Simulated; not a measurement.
# H4O4Ti: molecular dynamics

Purpose: to follow the molecule's vibrations and see whether its bonds hold. The start is relaxed first. Runs: 166 steps of 0.5 fs at constant energy (fourth-order Milne integrator), with velocities drawn for 1500 K; 166 steps of 0.5 fs under a Nosé-Hoover thermostat at 500 K; 166 steps of 0.5 fs under a Langevin thermostat at 1000 K.

All numbers below are computed with an electronic-structure code (RKS PBE-D4/def2-SVP).

## (1) Starting point

Bond lengths: Ti1–O2 1.920 Å, O2–H3 1.010 Å, Ti1–O4 1.920 Å, O4–H5 1.010 Å, Ti1–O6 1.919 Å, O6–H7 1.010 Å, Ti1–O8 1.919 Å, O8–H9 1.010 Å. Angles: Ti1–O2–H3 109.5°, O2–Ti1–O4 109.5°, O2–Ti1–O6 109.5°, O2–Ti1–O8 109.5°, O4–Ti1–O6 109.5°, O4–Ti1–O8 109.5°, O6–Ti1–O8 109.5°, Ti1–O4–H5 109.5°, Ti1–O6–H7 109.5°, Ti1–O8–H9 109.5°.

Structure file:

```xyz
9

Ti    0.0000    0.0000    0.0000
O     0.0000    0.0000    1.9200
H    -0.9095   -0.2814    2.2571
O     1.8106    0.0000   -0.6394
H     2.1269   -0.9521   -0.7560
O    -0.9043    1.5667   -0.6394
H    -1.8621    1.3360   -0.8617
O    -0.9043   -1.5667   -0.6394
H    -1.3590   -2.0324    0.1330
```

## (2) Preparing the start

input.yaml reads:

```yaml
crystal:
  periodic: [false, false, false]
  atoms:
    - { symbol: Ti, position_ang: [0.0, 0.0, 0.0] }
    - { symbol: O, position_ang: [0.0, 0.0, 1.92] }
    - { symbol: H, position_ang: [-0.9095, -0.2814, 2.2571] }
    - { symbol: O, position_ang: [1.8106, 0.0, -0.6394] }
    - { symbol: H, position_ang: [2.1269, -0.9521, -0.756] }
    - { symbol: O, position_ang: [-0.9043, 1.5667, -0.6394] }
    - { symbol: H, position_ang: [-1.8621, 1.336, -0.8617] }
    - { symbol: O, position_ang: [-0.9043, -1.5667, -0.6394] }
    - { symbol: H, position_ang: [-1.359, -2.0324, 0.133] }
basis:
  gaussian: { orbitals: def2-SVP }
hamiltonian:
  xc: pbe
  dispersion: d4
relax:
  f_tol: 0.02
  max_steps: 40
```

The run is started by

```
dft run input.yaml --threads 4 --pin off --max-ram 5120MiB --backend cpu --events-out ev --progress --plain --runs-dir out
```

Standard output (excerpt; [...] marks lines left out):

```text
Warning: RAYON_NUM_THREADS=4 ignored (pool sized by the plan → 4); use --threads N
[...]
Functional definition: PBE
[...]
1184 factors; their error is unknown
[...]
mean field -31350.02940192 eV, -1152.0923307073 hartree, gradient 1.5e-5 eV, S^2 0.000000; 0 other end points of the search recorded, 0 dependent functions left out
[...]
reference -31350.02950904 eV, -1152.0923346442 hartree; 29, 29 occupied and 78, 78 virtual orbitals, 1184 factors
relax step   1: F+E_penalty+E_count = -31350.19153505 eV  Δ(F+E_penalty+E_count) = +0.000e0 eV  max|allowed force component| = 2.226e0 eV/Å  Δτ_max = 0.0000 Å  (56 SCF iters, accepted)
[...]
relax step   3: F+E_penalty+E_count = -31350.84613723 eV  Δ(F+E_penalty+E_count) = -1.334e-1 eV  max|allowed force component| = 2.197e0 eV/Å  Δτ_max = 0.1944 Å  (35 SCF iters, accepted)
[...]
relax step   5: F+E_penalty+E_count = -31351.01844654 eV  Δ(F+E_penalty+E_count) = -2.069e-2 eV  max|allowed force component| = 3.091e-1 eV/Å  Δτ_max = 0.2000 Å  (36 SCF iters, accepted)
[...]
relax step   7: F+E_penalty+E_count = -31351.03272719 eV  Δ(F+E_penalty+E_count) = -6.737e-3 eV  max|allowed force component| = 1.676e-1 eV/Å  Δτ_max = 0.1285 Å  (37 SCF iters, accepted)
[...]
relax step   9: F+E_penalty+E_count = -31351.03812518 eV  Δ(F+E_penalty+E_count) = -2.162e-3 eV  max|allowed force component| = 1.656e-1 eV/Å  Δτ_max = 0.0595 Å  (30 SCF iters, accepted)
[...]
relax step  10: F+E_penalty+E_count = -31351.03902499 eV  Δ(F+E_penalty+E_count) = -8.998e-4 eV  max|allowed force component| = 3.515e-2 eV/Å  Δτ_max = 0.0292 Å  (30 SCF iters, accepted)
[...]
relax step  11: F+E_penalty+E_count = -31351.03908317 eV  Δ(F+E_penalty+E_count) = -5.818e-5 eV  max|allowed force component| = 1.729e-2 eV/Å  Δτ_max = 0.0166 Å  (29 SCF iters, accepted)
1184 factors; their error is unknown
[...]
mean field -31350.86546567 eV, -1152.1230554837 hartree, gradient 2.3e-5 eV, S^2 0.000000; 1 other end points of the search recorded, 0 dependent functions left out
[...]
reference -31350.86557193 eV, -1152.1230593885 hartree; 29, 29 occupied and 78, 78 virtual orbitals, 1184 factors
Total energy: -31351.03918943 eV, -1152.1294397139 hartree
Atom 0 at    -0.130438    -0.136553    -0.008790 Å, force    -0.012263    -0.017156    -0.002057 eV/Å
Atom 1 at    -0.137470    -0.323095     1.788870 Å, force     0.003689     0.006756    -0.010374 eV/Å
Atom 2 at    -0.415426     0.335282     2.448473 Å, force     0.001157    -0.004282    -0.000192 eV/Å
Atom 3 at     1.573087    -0.035489    -0.622137 Å, force     0.008300    -0.011406     0.003600 eV/Å
Atom 4 at     2.250129    -0.720777    -0.482385 Å, force    -0.013997     0.008698    -0.000556 eV/Å
Atom 5 at    -0.978109     1.379834    -0.491967 Å, force    -0.010037     0.007821     0.000193 eV/Å
Atom 6 at    -1.812829     1.453637    -0.986493 Å, force     0.009800    -0.003102     0.001502 eV/Å
Atom 7 at    -0.956347    -1.591982    -0.693530 Å, force     0.017292     0.017205     0.006449 eV/Å
Atom 8 at    -1.394298    -2.290757    -0.177842 Å, force    -0.003940    -0.004533     0.001434 eV/Å
Dipole moment:    -0.330625    -0.201447     0.276514 e Å
```

It took 15 s on 4 threads of Arm Neoverse V1, shared host; peak memory 0.17 GiB.

The steps of the relaxation:

| step | energy from step 1 (eV) | largest force component (eV/Å) |
| --- | --- | --- |
| 1 | 0.0000 | 2.2263 |
| 2 | -0.5212 | 2.4179 |
| 3 | -0.6546 | 2.1966 |
| 4 | -0.8062 | 0.3005 |
| 5 | -0.8269 | 0.3091 |
| 6 | -0.8345 | 0.2868 |
| 7 | -0.8412 | 0.1676 |
| 8 | -0.8444 | 0.0901 |
| 9 | -0.8466 | 0.1656 |
| 10 | -0.8475 | 0.0352 |
| 11 | -0.8475 | 0.0173 |

Step 1 is the start.

After: Bond lengths: Ti1–O2 1.807 Å, O2–H3 0.973 Å, Ti1–O4 1.813 Å, O4–H5 0.973 Å, Ti1–O6 1.803 Å, O6–H7 0.973 Å, Ti1–O8 1.808 Å, O8–H9 0.973 Å. Angles: Ti1–O2–H3 127.3°, O2–Ti1–O4 110.2°, O2–Ti1–O6 110.6°, O2–Ti1–O8 107.0°, O4–Ti1–O6 107.7°, O4–Ti1–O8 110.2°, O6–Ti1–O8 111.1°, Ti1–O4–H5 124.4°, Ti1–O6–H7 127.1°, Ti1–O8–H9 125.7°.

## (3) Run 1

166 steps of 0.5 fs at constant energy (fourth-order milne integrator), with velocities drawn for 1500 K, from the relaxed start.

input.yaml reads:

```yaml
crystal:
  periodic: [false, false, false]
  atoms:
    - { symbol: Ti, position_ang: [-0.130438, -0.136553, -0.00879] }
    - { symbol: O, position_ang: [-0.13747, -0.323095, 1.78887] }
    - { symbol: H, position_ang: [-0.415426, 0.335282, 2.448473] }
    - { symbol: O, position_ang: [1.573087, -0.035489, -0.622137] }
    - { symbol: H, position_ang: [2.250129, -0.720777, -0.482385] }
    - { symbol: O, position_ang: [-0.978109, 1.379834, -0.491967] }
    - { symbol: H, position_ang: [-1.812829, 1.453637, -0.986493] }
    - { symbol: O, position_ang: [-0.956347, -1.591982, -0.69353] }
    - { symbol: H, position_ang: [-1.394298, -2.290757, -0.177842] }
basis:
  gaussian: { orbitals: def2-SVP }
hamiltonian:
  xc: pbe
  dispersion: d4
md:
  timestep: 0.5
  n_steps: 166
  ensemble: nve_milne
  temperature: 1500.0
  initial_velocities: maxwell_boltzmann
  seed: 22900
```

The run is started by

```
dft run input.yaml --threads 4 --pin off --max-ram 5120MiB --backend cpu --events-out ev --progress --plain --runs-dir out
```

Standard output (excerpt; [...] marks lines left out):

```text
Warning: RAYON_NUM_THREADS=4 ignored (pool sized by the plan → 4); use --threads N
[...]
[... 1 set-up line as earlier in the session ...]
[...]
1184 factors; their error is unknown
[...]
mean field -31350.86546556 eV, -1152.1230554794 hartree, gradient 3.6e-5 eV, S^2 0.000000; 0 other end points of the search recorded, 0 dependent functions left out
[...]
reference -31350.86557185 eV, -1152.1230593857 hartree; 29, 29 occupied and 78, 78 virtual orbitals, 1184 factors
md step     0: t =     0.00 fs  T =  1500.0 K  F+E_penalty+E_count = -31351.03908307 eV  E_kin = 1.357230 eV  conserved = -31349.68185308 eV  (30 SCF iters)
[...]
md step    20: t =    10.00 fs  T =   928.6 K  F+E_penalty+E_count = -31350.52223690 eV  E_kin = 0.840213 eV  conserved = -31349.68202423 eV  (32 SCF iters, 3 dispersion substeps)
[...]
md step    40: t =    20.00 fs  T =   570.2 K  F+E_penalty+E_count = -31350.19831692 eV  E_kin = 0.515909 eV  conserved = -31349.68240787 eV  (31 SCF iters, 3 dispersion substeps)
[...]
md step    60: t =    30.00 fs  T =   507.0 K  F+E_penalty+E_count = -31350.14102451 eV  E_kin = 0.458699 eV  conserved = -31349.68232539 eV  (31 SCF iters, 3 dispersion substeps)
[...]
md step    80: t =    40.00 fs  T =   485.6 K  F+E_penalty+E_count = -31350.12153052 eV  E_kin = 0.439407 eV  conserved = -31349.68212360 eV  (31 SCF iters, 3 dispersion substeps)
md step    81: t =    40.50 fs  T =   595.2 K  F+E_penalty+E_count = -31350.22094596 eV  E_kin = 0.538512 eV  conserved = -31349.68243394 eV  (31 SCF iters, 3 dispersion substeps)
```

## (4) More of the same log: dynamics from the start

The log, continued (excerpt; [...] marks lines left out):

```text
md step    82: t =    41.00 fs  T =   676.8 K  F+E_penalty+E_count = -31350.29410348 eV  E_kin = 0.612349 eV  conserved = -31349.68175497 eV  (30 SCF iters, 3 dispersion substeps)
[...]
md step   103: t =    51.50 fs  T =   841.7 K  F+E_penalty+E_count = -31350.44345807 eV  E_kin = 0.761618 eV  conserved = -31349.68184031 eV  (31 SCF iters, 3 dispersion substeps)
[...]
md step   124: t =    62.00 fs  T =   674.4 K  F+E_penalty+E_count = -31350.29270527 eV  E_kin = 0.610178 eV  conserved = -31349.68252762 eV  (33 SCF iters, 3 dispersion substeps)
[...]
md step   145: t =    72.50 fs  T =  1091.3 K  F+E_penalty+E_count = -31350.67012947 eV  E_kin = 0.987393 eV  conserved = -31349.68273599 eV  (30 SCF iters, 3 dispersion substeps)
[...]
Total energy: -31350.65833112 eV, -1152.1154434291 hartree
Atom 0 at    -0.133931    -0.122358     0.022094 Å, force    -0.263012    -2.366012     0.167833 eV/Å
Atom 1 at    -0.091471    -0.206728     1.783230 Å, force     0.413386     0.291184     0.572711 eV/Å
Atom 2 at    -0.710329    -0.459404     2.467681 Å, force    -0.488958    -0.222434     0.533632 eV/Å
Atom 3 at     1.561408    -0.140096    -0.493706 Å, force     1.366466     0.604676    -2.043627 eV/Å
Atom 4 at     1.756053     0.089921    -1.456703 Å, force    -0.103986    -0.325336     1.416403 eV/Å
Atom 5 at    -1.030483     1.237437    -0.597410 Å, force    -1.206768    -1.950330    -1.604393 eV/Å
Atom 6 at    -0.929860     2.115478    -0.390907 Å, force     0.298464     3.978347     0.876182 eV/Å
Atom 7 at    -0.974386    -1.565987    -0.692647 Å, force     0.264312    -0.490666    -1.082260 eV/Å
Atom 8 at    -0.749536    -1.981777    -1.574263 Å, force    -0.279904     0.480570     1.163520 eV/Å
Dipole moment:    -0.025932     0.227126    -0.243189 e Å
```

It took 3.3 min on 4 threads of Arm Neoverse V1, shared host; peak memory 0.17 GiB.

## (5) Frames and traces

The trajectory, every 12 steps (energies from step 0):

| time (fs) | T (K) | potential energy change (meV/atom) | total energy change (meV/atom) |
| --- | --- | --- | --- |
| 0.0 | 1500 | 0.0 | 0.00 |
| 6.0 | 1025 | 47.7 | -0.09 |
| 12.0 | 605 | 89.9 | -0.05 |
| 18.0 | 982 | 52.0 | -0.01 |
| 24.0 | 875 | 62.7 | -0.13 |
| 30.0 | 507 | 99.8 | -0.05 |
| 36.0 | 723 | 78.1 | 0.01 |
| 42.0 | 680 | 82.3 | -0.10 |
| 48.0 | 557 | 94.8 | -0.04 |
| 54.0 | 876 | 62.7 | -0.09 |
| 60.0 | 786 | 71.8 | -0.04 |
| 66.0 | 735 | 76.9 | -0.07 |
| 72.0 | 988 | 51.4 | -0.11 |
| 78.0 | 1035 | 46.7 | -0.04 |
| 83.0 | 1079 | 42.3 | -0.02 |

time (fs), T (K) and a bar:
```
      0.0       1500 ##############################
      3.5       1115 ####################
      7.0        727 #########
     11.0        612 ######
     14.5        860 #############
     18.0        982 ################
     21.5        672 ########
     25.5        582 ######
     29.0        596 ######
     32.5        796 ###########
     36.0        723 #########
     39.5        371 
     43.5        425 #
     47.0        640 #######
     50.5        870 #############
     54.0        876 #############
     57.5        578 #####
     61.5        740 ##########
     65.0        823 ############
     68.5        862 #############
     72.0        988 ################
     76.0        959 ################
     79.5       1163 #####################
     83.0       1079 ###################
```

## (6) Snapshots as a file

Extended XYZ, with forces in eV/Å:

```xyz
9
time_fs=10.5 T=746 dE=0.6817
Ti   -0.110   -0.137   -0.015   -0.538    2.201    0.230
O    -0.198   -0.412    1.802    0.884   -0.188   -2.240
H    -0.599   -0.132    2.611   -0.567    0.498    1.051
O     1.639    0.000   -0.664   -0.584   -1.563    0.801
H     2.112   -0.877   -0.516   -0.366    1.170   -0.314
O    -1.010    1.485   -0.596    4.360   -2.236    0.767
H    -1.928    1.539   -0.572   -3.278    0.150    0.014
O    -0.970   -1.602   -0.589   -0.973   -2.650    1.724
H    -1.297   -2.396    0.050    1.062    2.617   -2.034
9
time_fs=21.0 T=568 dE=0.8429
Ti   -0.101   -0.096   -0.019   -0.369    0.536    0.138
O    -0.241   -0.484    1.758    0.824    0.760   -1.105
H    -0.738   -0.543    2.575   -0.348    0.018    0.450
O     1.636    0.002   -0.668   -0.235   -1.626    0.453
H     2.147   -0.871   -0.691   -0.665    1.357   -0.018
O    -0.992    1.472   -0.648    3.362   -1.904   -0.401
H    -1.815    1.546   -0.232   -2.780    0.440    1.143
O    -0.979   -1.616   -0.500   -0.567   -2.666    2.134
H    -1.167   -2.406    0.245    0.778    3.086   -2.794
9
time_fs=31.0 T=674 dE=0.7475
Ti   -0.100   -0.048   -0.020    0.311   -2.545    0.235
O    -0.255   -0.512    1.691    0.048    0.562    1.587
H    -0.848   -0.882    2.380    0.352    0.296   -0.450
O     1.579   -0.023   -0.643    0.950   -0.504   -0.376
H     2.244   -0.706   -0.909   -0.645    0.561    0.310
O    -0.943    1.374   -0.646   -0.065    0.799   -0.600
H    -1.675    1.656   -0.097   -0.939    0.511    0.324
O    -0.976   -1.611   -0.448   -0.164   -2.078    1.947
H    -0.999   -2.303    0.382    0.153    2.396   -2.979
9
time_fs=41.5 T=710 dE=0.7148
Ti   -0.095   -0.047   -0.016   -0.280   -2.009    0.136
O    -0.248   -0.496    1.694   -0.566   -0.489    2.238
H    -0.913   -1.131    2.084    0.861    1.039   -0.358
O     1.544   -0.050   -0.626    0.507    0.727    0.154
H     2.254   -0.509   -1.049    0.927   -0.663   -0.528
O    -0.945    1.334   -0.644   -2.510    3.080    0.343
H    -1.628    1.952   -0.202    1.329   -1.264   -0.984
O    -0.974   -1.586   -0.442   -0.073   -0.786    0.104
H    -0.800   -2.196    0.328   -0.196    0.366   -1.105
9
time_fs=52.0 T=757 dE=0.6720
Ti   -0.096   -0.084   -0.010   -0.694    1.454   -0.083
O    -0.224   -0.457    1.793   -0.085   -0.097   -0.319
H    -0.935   -1.134    1.909    0.377    0.554    0.191
O     1.587   -0.066   -0.628   -1.133    0.503    1.182
H     2.277   -0.403   -1.174    1.053   -0.563   -0.888
O    -1.010    1.392   -0.665   -1.047    1.329    0.961
H    -1.593    2.237   -0.449    1.731   -2.566   -0.449
O    -0.984   -1.573   -0.481   -1.363    2.496   -2.160
H    -0.658   -2.297   -0.024    1.160   -3.109    1.563
9
time_fs=62.0 T=674 dE=0.7464
Ti   -0.109   -0.098   -0.005   -0.050    1.041    0.082
O    -0.183   -0.402    1.871    0.255    0.546   -1.695
H    -0.966   -0.972    1.989   -0.092   -0.079    0.236
O     1.631   -0.083   -0.614   -1.288   -0.128    0.788
H     2.253   -0.332   -1.314   -0.082    0.032   -0.076
O    -1.046    1.396   -0.664   -0.036    0.326    0.789
H    -1.465    2.326   -0.571    1.031   -2.143   -0.005
O    -0.999   -1.590   -0.544   -2.126    5.922    0.052
H    -0.638   -2.398   -0.568    2.388   -5.516   -0.170
9
time_fs=72.5 T=1091 dE=0.3690
Ti   -0.124   -0.094    0.003    0.162   -1.589    0.542
O    -0.135   -0.317    1.857    0.855    0.909   -1.591
H    -0.901   -0.735    2.246   -0.799   -0.468    0.436
O     1.611   -0.110   -0.558    0.057   -0.177   -1.007
H     2.066   -0.185   -1.451   -0.756    0.234    1.313
O    -1.035    1.309   -0.629    0.172   -1.094   -0.147
H    -1.206    2.234   -0.519   -0.195    1.226    0.210
O    -0.999   -1.598   -0.621   -1.015    4.319    2.670
H    -0.698   -2.282   -1.127    1.520   -3.360   -2.427
9
time_fs=83.0 T=1079 dE=0.3809
Ti   -0.134   -0.122    0.022   -0.263   -2.366    0.168
O    -0.091   -0.207    1.783    0.413    0.291    0.573
H    -0.710   -0.459    2.468   -0.489   -0.222    0.534
O     1.561   -0.140   -0.494    1.367    0.605   -2.044
H     1.756    0.090   -1.457   -0.104   -0.325    1.416
O    -1.030    1.237   -0.597   -1.207   -1.950   -1.604
H    -0.930    2.115   -0.391    0.298    3.978    0.876
O    -0.974   -1.566   -0.693    0.264   -0.491   -1.082
H    -0.750   -1.982   -1.574   -0.280    0.481    1.163
```

On run 1: The temperature starts at 1500 K and averages 843 K in the second half, where it ranges from 425 to 1179 K. About half is expected from a start at a minimum: kinetic energy passes into potential energy until both shares match. The total energy strays from its start by at most 0.35 meV/atom, 0.4 % of the mean kinetic energy, so a step of 0.5 fs is short enough over this time. The bonding pattern survives the run.

## (7) Run 2

166 steps of 0.5 fs under a Nosé-Hoover thermostat at 500 K, from the relaxed start.

input.yaml, as its differences from that of step 3:

```diff
@@ -20,5 +20,5 @@
   n_steps: 166
-  ensemble: nve_milne
-  temperature: 1500.0
+  ensemble: nvt_nose_hoover
+  temperature: 500.0
   initial_velocities: maxwell_boltzmann
-  seed: 22900
+  seed: 42205
```

The run is started by

```
dft run input.yaml --threads 4 --pin off --max-ram 5120MiB --backend cpu --events-out ev --progress --plain --runs-dir out
```

Standard output (excerpt; [...] marks lines left out):

```text
Warning: RAYON_NUM_THREADS=4 ignored (pool sized by the plan → 4); use --threads N
[...]
[... 1 set-up line as earlier in the session ...]
[...]
1184 factors; their error is unknown
[...]
mean field -31350.86546556 eV, -1152.1230554794 hartree, gradient 3.6e-5 eV, S^2 0.000000; 0 other end points of the search recorded, 0 dependent functions left out
[...]
reference -31350.86557185 eV, -1152.1230593857 hartree; 29, 29 occupied and 78, 78 virtual orbitals, 1184 factors
md step     0: t =     0.00 fs  T =   500.0 K  F+E_penalty+E_count = -31351.03908307 eV  E_kin = 0.452410 eV  conserved = -31350.58667307 eV  (30 SCF iters)
[...]
md step    20: t =    10.00 fs  T =   269.6 K  F+E_penalty+E_count = -31350.82848862 eV  E_kin = 0.243978 eV  conserved = -31350.58508181 eV  (32 SCF iters, 3 dispersion substeps)
[...]
md step    40: t =    20.00 fs  T =   195.3 K  F+E_penalty+E_count = -31350.75726030 eV  E_kin = 0.176685 eV  conserved = -31350.58329751 eV  (31 SCF iters, 3 dispersion substeps)
[...]
md step    60: t =    30.00 fs  T =   257.9 K  F+E_penalty+E_count = -31350.81013071 eV  E_kin = 0.233309 eV  conserved = -31350.58476612 eV  (31 SCF iters, 3 dispersion substeps)
[...]
md step    80: t =    40.00 fs  T =   269.2 K  F+E_penalty+E_count = -31350.81600879 eV  E_kin = 0.243564 eV  conserved = -31350.58661614 eV  (31 SCF iters, 3 dispersion substeps)
md step    81: t =    40.50 fs  T =   260.3 K  F+E_penalty+E_count = -31350.80704863 eV  E_kin = 0.235541 eV  conserved = -31350.58612962 eV  (31 SCF iters, 3 dispersion substeps)
```

## (8) The output, continued: dynamics from the start

Output, continued (excerpt; [...] marks lines left out):

```text
md step    82: t =    41.00 fs  T =   230.9 K  F+E_penalty+E_count = -31350.77907196 eV  E_kin = 0.208961 eV  conserved = -31350.58515781 eV  (30 SCF iters, 3 dispersion substeps)
[...]
md step   103: t =    51.50 fs  T =   144.1 K  F+E_penalty+E_count = -31350.68983893 eV  E_kin = 0.130348 eV  conserved = -31350.58358030 eV  (32 SCF iters, 3 dispersion substeps)
[...]
md step   124: t =    62.00 fs  T =   309.6 K  F+E_penalty+E_count = -31350.83079765 eV  E_kin = 0.280169 eV  conserved = -31350.58634339 eV  (32 SCF iters, 3 dispersion substeps)
[...]
md step   145: t =    72.50 fs  T =   269.1 K  F+E_penalty+E_count = -31350.77126068 eV  E_kin = 0.243513 eV  conserved = -31350.58400685 eV  (32 SCF iters, 3 dispersion substeps)
[...]
Total energy: -31350.78461967 eV, -1152.1200844478 hartree
Atom 0 at    -0.105610    -0.150305     0.018190 Å, force    -1.328571     0.723551    -0.550509 eV/Å
Atom 1 at    -0.200873    -0.256462     1.764299 Å, force     0.116272    -0.360596     0.935245 eV/Å
Atom 2 at    -0.242097    -0.104534     2.718694 Å, force     0.028784     0.096627    -0.030062 eV/Å
Atom 3 at     1.532648    -0.008737    -0.668296 Å, force    -0.128668     1.793400     0.421269 eV/Å
Atom 4 at     1.911519    -0.832053    -0.889506 Å, force     1.269937    -2.024786    -0.768373 eV/Å
Atom 5 at    -1.017837     1.317866    -0.492899 Å, force     0.300082     1.041543    -0.762263 eV/Å
Atom 6 at    -0.704257     2.058777    -1.084536 Å, force    -0.317895    -0.936689     0.705368 eV/Å
Atom 7 at    -0.951119    -1.589661    -0.697314 Å, force    -0.232429    -0.865403     0.806988 eV/Å
Atom 8 at    -1.320827    -2.227256    -0.026614 Å, force     0.292488     0.532354    -0.757663 eV/Å
Dipole moment:     0.165313    -0.176787     0.354787 e Å
```

It took 3.3 min on 4 threads of Arm Neoverse V1, shared host; peak memory 0.16 GiB.

[end of part 1 of 2]
